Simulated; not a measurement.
# BiSb: the cost of one run

Method: DFT, r2SCAN, no spin polarisation, plane waves, PAW.

## (1) The structure

The structure is cubic, space group Pm-3m (No. 221). The conventional cell has a = 3.927 Å, b = 3.927 Å, c = 3.927 Å, α = 90.00°, β = 90.00°, γ = 90.00°. Bi (site symmetry m-3m) is surrounded by 8 Sb at 3.40 Å. Sb (site symmetry m-3m) is surrounded by 8 Bi at 3.40 Å.

Coordinates:

```xyz
2
Lattice="3.9274 0.0000 0.0000 0.0000 3.9274 0.0000 0.0000 0.0000 3.9274" Properties=species:S:1:pos:R:3 pbc="T T T"
Bi    0.0000    0.0000    0.0000
Sb    1.9637    1.9637    1.9637
```

It starts from an earlier solution of the starting cell (checkpoint.read).

## (2) The relaxation

input.yaml

```yaml
crystal:
  lattice:
    - [3.927379, 0.0, 0.0]
    - [0.0, 3.927379, 0.0]
    - [0.0, 0.0, 3.927379]
  atoms:
    - { symbol: Bi, position: [0.0, 0.0, 0.0] }
    - { symbol: Sb, position: [0.5, 0.5, 0.5] }
  symmetry: { tolerance: 0.0003 }
kpoints:
  mp_grid: { grid: [9, 9, 9], shift: [0, 0, 0] }
magnetization:
  spin_polarized: false
scf:
  occupations: { method: fermi_dirac, width: 0.0375 }
  lower_state_search: "off"
hamiltonian:
  pseudopotentials: { kind: paw }
  xc: r2scan
basis:
  ecutwfc: 500
  fft_grid_basis: typed
relax:
  max_steps: 80
  cell: { p_target: 0.0 }
  f_tol: 0.03
output:
  forces: true
  stress: true
  eigenvalues: true
  bader: true
  populations: true
  elf: true
  write_potential: true
  volumetric_format: npy
  dos:
    e_range: [-12, 8]
    de: 0.05
    projected: { site_lists: { Bi: [Bi], Sb: [Sb] } }
checkpoint:
  read: saved_state
```

On the command line:

```
$ dft run input.yaml --threads 2 --pin off --max-ram 3584MiB --backend cpu --events-out ev --progress --plain --runs-dir out
```

Q: Estimate wall time and peak memory on 2 threads of Arm Neoverse V1, shared host.

About 27 s, with a peak of 0.5 GiB.
